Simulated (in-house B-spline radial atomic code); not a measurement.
# Ac³³⁺: excited configurations in jj coupling

Aim: the energies of several excited configurations of Ac³³⁺ above a reference configuration, each from its own self-consistent run.

Program: in-house B-spline radial atomic code version 1. Level of theory: Dirac-Hartree-Fock, average of configuration, Fermi nucleus, basis-set limit. These are calculated values, not measurements, unless marked.

## Step 1: What is computed

* element: actinium (Z = 89)
* charge: +33
* electrons: 56
* configuration: 1s2 2s2 2p6 3s2 3p6 3d10 4s2 4p6 4d10 4f-6 4f+4
* Hamiltonian: Dirac-Coulomb
* nucleus: Fermi, rms radius 5.670 fm

In configurations, a minus sign after the shell means j = l − 1/2 and a plus sign j = l + 1/2; the count of electrons follows.

The run's settings:

```ini
Z = 89
electrons = 56.0
configuration = 1s2 2s2 2p6 3s2 3p6 3d10 4s2 4p6 4d10 4f-6 4f+4
hamiltonian = dirac
method = hf
spin_polarised = False
nucleus = fermi
rms_radius = 5.669742287528599
mass_number = 227
atomic_mass = 227.027750594
speed_of_light = 137.035999084
```

This reference run was done before. Its total energy is -25214.344826 hartree, and its levels are (the highest eight at most):

```csv
orbital,occupation,energy (eV),<r> (bohr)
3d5/2,6,-4340.61,0.1457
4s1/2,2,-2311.26,0.3306
4p1/2,2,-2159.47,0.3286
4p3/2,4,-1946.93,0.3590
4d3/2,4,-1704.42,0.3528
4d5/2,6,-1654.47,0.3625
4f5/2,6,-1345.89,0.3421
4f7/2,4,-1331.65,0.3466
```

## Step 2: Run with 1s2 2s2 2p6 3s2 3p6 3d10 4s2 4p6 4d10 4f-2 4f+7 6f+1

Changes to the settings of step 1:

```diff
@@ -2,3 +2,3 @@
 electrons = 56.0
-configuration = 1s2 2s2 2p6 3s2 3p6 3d10 4s2 4p6 4d10 4f-6 4f+4
+configuration = 1s2 2s2 2p6 3s2 3p6 3d10 4s2 4p6 4d10 4f-2 4f+7 6f+1
 hamiltonian = dirac
```

From the run's result record (rounded, not every field):

```text
{
  "status": "converged",
  "iterations": 9,
  "energy [hartree]": {"total": -25182.7195837, "kinetic": 30367.4876973, "nuclear": -62178.545596, "coulomb": 7019.83309449, "exact_exchange": -391.494779476},
  "breit [hartree]": {"gaunt": 36.80123, "retardation": -3.875076, "frequency_dependence": -0.8486587},
  "qed [hartree]": {"self_energy": 29.34463, "uehling": -6.966367, "wichmann_kroll": 0.3565903},
  "recoil [hartree]": 0.03565105,
  "total_with_corrections [hartree]": -25127.8715871,
  "orbitals [hartree, bohr; first row names the columns]": [
    ["name", "occ", "eps", "<r>"],
    ["1s1/2", 2.0, -3993.5821, 0.014332],
    ["2s1/2", 2.0, -777.33267, 0.059417],
    ["2p1/2", 2.0, -749.30024, 0.048382],
    ["2p3/2", 4.0, -629.65842, 0.058158],
    ["3s1/2", 2.0, -227.47244, 0.15405],
    ["3p1/2", 2.0, -214.75107, 0.14506],
    ["3p3/2", 4.0, -187.10286, 0.16248],
    ["3d3/2", 4.0, -166.87585, 0.14036],
    ["3d5/2", 6.0, -161.45679, 0.14577],
    ["4s1/2", 2.0, -86.29891, 0.32947],
    ["4p1/2", 2.0, -80.461782, 0.3274],
    ["4p3/2", 4.0, -72.937718, 0.35718],
    ["4d3/2", 4.0, -63.446425, 0.35134],
    ["4d5/2", 6.0, -62.349027, 0.35971],
    ["4f5/2", 2.0, -50.662896, 0.339],
    ["4f7/2", 7.0, -50.421561, 0.34265],
    ["6f7/2", 1.0, -18.786091, 1.1854]
  ],
  "sum_r [bohr^k]": {"-1": 698.7457, "1": 13.72903, "2": 5.81866},
  "energy_minus_base [hartree]": 31.6252419,
  "energy_minus_base_with_corrections [hartree]": 31.582278
}
```

Run time: 0.94 s. Hardware: 1 thread, shared host.

energy_minus_base is the energy less that of the reference run.

## Step 3: Run with 1s2 2s2 2p6 3s2 3p6 3d10 4s2 4p6 4d10 4f-5 4f+4 5f-1

Changes to the settings of step 2:

```diff
@@ -2,3 +2,3 @@
 electrons = 56.0
-configuration = 1s2 2s2 2p6 3s2 3p6 3d10 4s2 4p6 4d10 4f-2 4f+7 6f+1
+configuration = 1s2 2s2 2p6 3s2 3p6 3d10 4s2 4p6 4d10 4f-5 4f+4 5f-1
 hamiltonian = dirac
```

Main fields:

```text
{
  "status": "converged",
  "iterations": 9,
  "energy [hartree]": {"total": -25193.257225, "kinetic": 30380.2222528, "nuclear": -62231.9406098, "coulomb": 7049.23554415, "exact_exchange": -390.774412175},
  "breit [hartree]": {"gaunt": 36.83951, "retardation": -3.875508, "frequency_dependence": -0.8480006},
  "qed [hartree]": {"self_energy": 29.33931, "uehling": -6.966195, "wichmann_kroll": 0.3565814},
  "recoil [hartree]": 0.03564954,
  "total_with_corrections [hartree]": -25138.3758805,
  "orbitals [hartree, bohr; first row names the columns]": [
    ["name", "occ", "eps", "<r>"],
    ["1s1/2", 2.0, -3992.9775, 0.014332],
    ["2s1/2", 2.0, -776.7158, 0.059416],
    ["2p1/2", 2.0, -748.69055, 0.048382],
    ["2p3/2", 4.0, -629.03735, 0.058156],
    ["3s1/2", 2.0, -226.87616, 0.15407],
    ["3p1/2", 2.0, -214.29778, 0.14516],
    ["3p3/2", 4.0, -186.42423, 0.16246],
    ["3d3/2", 4.0, -166.54541, 0.14062],
    ["3d5/2", 6.0, -160.67001, 0.14564],
    ["4s1/2", 2.0, -85.800169, 0.32968],
    ["4p1/2", 2.0, -80.178612, 0.32751],
    ["4p3/2", 4.0, -72.358175, 0.35759],
    ["4d3/2", 4.0, -63.351492, 0.3512],
    ["4d5/2", 6.0, -61.61245, 0.36056],
    ["4f5/2", 5.0, -50.329866, 0.33915],
    ["4f7/2", 4.0, -49.816271, 0.34365],
    ["5f5/2", 1.0, -28.247199, 0.73148]
  ],
  "sum_r [bohr^k]": {"-1": 699.3457, "1": 13.27616, "2": 4.834601},
  "energy_minus_base [hartree]": 21.0876006,
  "energy_minus_base_with_corrections [hartree]": 21.0779846
}
```

It took 0.9 s on 1 thread, shared host.

## Step 4: 1s2 2s2 2p6 3s2 3p6 3d10 4s2 4p6 4d10 4f-4 4f+5 8g+1

Changes to the settings of step 3:

```diff
@@ -2,3 +2,3 @@
 electrons = 56.0
-configuration = 1s2 2s2 2p6 3s2 3p6 3d10 4s2 4p6 4d10 4f-5 4f+4 5f-1
+configuration = 1s2 2s2 2p6 3s2 3p6 3d10 4s2 4p6 4d10 4f-4 4f+5 8g+1
 hamiltonian = dirac
```

Main fields:

```text
{
  "status": "converged",
  "iterations": 9,
  "energy [hartree]": {"total": -25173.9473473, "kinetic": 30360.3155788, "nuclear": -62138.3300403, "coulomb": 6993.82416015, "exact_exchange": -389.757045956},
  "breit [hartree]": {"gaunt": 36.81722, "retardation": -3.874273, "frequency_dependence": -0.8483621},
  "qed [hartree]": {"self_energy": 29.34213, "uehling": -6.966397, "wichmann_kroll": 0.3565918},
  "recoil [hartree]": 0.03564586,
  "total_with_corrections [hartree]": -25119.0847932,
  "orbitals [hartree, bohr; first row names the columns]": [
    ["name", "occ", "eps", "<r>"],
    ["1s1/2", 2.0, -3994.0348, 0.014332],
    ["2s1/2", 2.0, -777.78847, 0.059417],
    ["2p1/2", 2.0, -749.75828, 0.048382],
    ["2p3/2", 4.0, -630.11132, 0.058157],
    ["3s1/2", 2.0, -227.92792, 0.15404],
    ["3p1/2", 2.0, -215.29948, 0.14511],
    ["3p3/2", 4.0, -187.50012, 0.16244],
    ["3d3/2", 4.0, -167.50195, 0.1405],
    ["3d5/2", 6.0, -161.79009, 0.14565],
    ["4s1/2", 2.0, -86.733823, 0.32941],
    ["4p1/2", 2.0, -81.038804, 0.32724],
    ["4p3/2", 4.0, -73.306757, 0.35715],
    ["4d3/2", 4.0, -64.136408, 0.35082],
    ["4d5/2", 6.0, -62.613821, 0.35985],
    ["4f5/2", 4.0, -51.191072, 0.33859],
    ["4f7/2", 5.0, -50.786751, 0.34269],
    ["8g9/2", 1.0, -9.3694183, 2.4152]
  ],
  "sum_r [bohr^k]": {"-1": 698.2939, "1": 14.94816, "2": 10.83896},
  "energy_minus_base [hartree]": 40.3974783,
  "energy_minus_base_with_corrections [hartree]": 40.3690719
}
```

Run time: 1.1 s. Hardware: 1 thread, shared host.

## Step 5: Configuration 1s2 2s2 2p6 3s2 3p6 3d10 4s2 4p6 4d-3 4d+6 4f-6 4f+4 7f+1

Changes to the settings of step 4:

```diff
@@ -2,3 +2,3 @@
 electrons = 56.0
-configuration = 1s2 2s2 2p6 3s2 3p6 3d10 4s2 4p6 4d10 4f-4 4f+5 8g+1
+configuration = 1s2 2s2 2p6 3s2 3p6 3d10 4s2 4p6 4d-3 4d+6 4f-6 4f+4 7f+1
 hamiltonian = dirac
```

Main fields:

```text
{
  "status": "converged",
  "iterations": 9,
  "energy [hartree]": {"total": -25165.2740484, "kinetic": 30349.1919071, "nuclear": -62129.994779, "coulomb": 7005.13675204, "exact_exchange": -389.607928573},
  "breit [hartree]": {"gaunt": 36.77749, "retardation": -3.866997, "frequency_dependence": -0.848497},
  "qed [hartree]": {"self_energy": 29.34141, "uehling": -6.966676, "wichmann_kroll": 0.3566057},
  "recoil [hartree]": 0.03563495,
  "total_with_corrections [hartree]": -25110.4450784,
  "orbitals [hartree, bohr; first row names the columns]": [
    ["name", "occ", "eps", "<r>"],
    ["1s1/2", 2.0, -3994.133, 0.014332],
    ["2s1/2", 2.0, -777.76486, 0.059408],
    ["2p1/2", 2.0, -749.73818, 0.048373],
    ["2p3/2", 4.0, -630.1054, 0.058146],
    ["3s1/2", 2.0, -227.65322, 0.15402],
    ["3p1/2", 2.0, -215.09969, 0.14511],
    ["3p3/2", 4.0, -187.19248, 0.16239],
    ["3d3/2", 4.0, -167.3374, 0.14078],
    ["3d5/2", 6.0, -161.47509, 0.14555],
    ["4s1/2", 2.0, -86.450541, 0.32957],
    ["4p1/2", 2.0, -80.722276, 0.32738],
    ["4p3/2", 4.0, -73.028396, 0.35743],
    ["4d3/2", 3.0, -64.138063, 0.35056],
    ["4d5/2", 6.0, -62.308839, 0.36029],
    ["4f5/2", 6.0, -50.900671, 0.33893],
    ["4f7/2", 4.0, -50.499855, 0.34333],
    ["7f7/2", 1.0, -13.445889, 1.7233]
  ],
  "sum_r [bohr^k]": {"-1": 698.2002, "1": 14.24834, "2": 7.568404},
  "energy_minus_base [hartree]": 49.0707771,
  "energy_minus_base_with_corrections [hartree]": 49.0087867
}
```

It took 0.98 s on 1 thread, shared host.

## Step 6: Energies above the reference

| net move | configuration | energy above the reference (eV) | with Breit, QED, recoil (eV) | largest <r> (bohr) |
| --- | --- | --- | --- | --- |
| 4f5/2 → 5f5/2 | 1s2 2s2 2p6 3s2 3p6 3d10 4s2 4p6 4d10 4f-5 4f+4 5f-1 | 573.82 | 573.56 | 0.731 |
| 4×4f5/2 → 3×4f7/2, 6f7/2 | 1s2 2s2 2p6 3s2 3p6 3d10 4s2 4p6 4d10 4f-2 4f+7 6f+1 | 860.57 | 859.40 | 1.19 |
| 2×4f5/2 → 4f7/2, 8g9/2 | 1s2 2s2 2p6 3s2 3p6 3d10 4s2 4p6 4d10 4f-4 4f+5 8g+1 | 1099.27 | 1098.50 | 2.42 |
| 4d3/2 → 7f7/2 | 1s2 2s2 2p6 3s2 3p6 3d10 4s2 4p6 4d-3 4d+6 4f-6 4f+4 7f+1 | 1335.28 | 1333.60 | 1.72 |

At the bottom stands 4f5/2 → 5f5/2 (573.82 eV), at the top 4d3/2 → 7f7/2 (1335.28 eV). Two partly filled shells share a symmetry and can mix in the average, which may lower the energy, for: 4f5/2 → 5f5/2; 4×4f5/2 → 3×4f7/2, 6f7/2; 4d3/2 → 7f7/2. These are averages over configurations, without correlation, not spectroscopic levels.
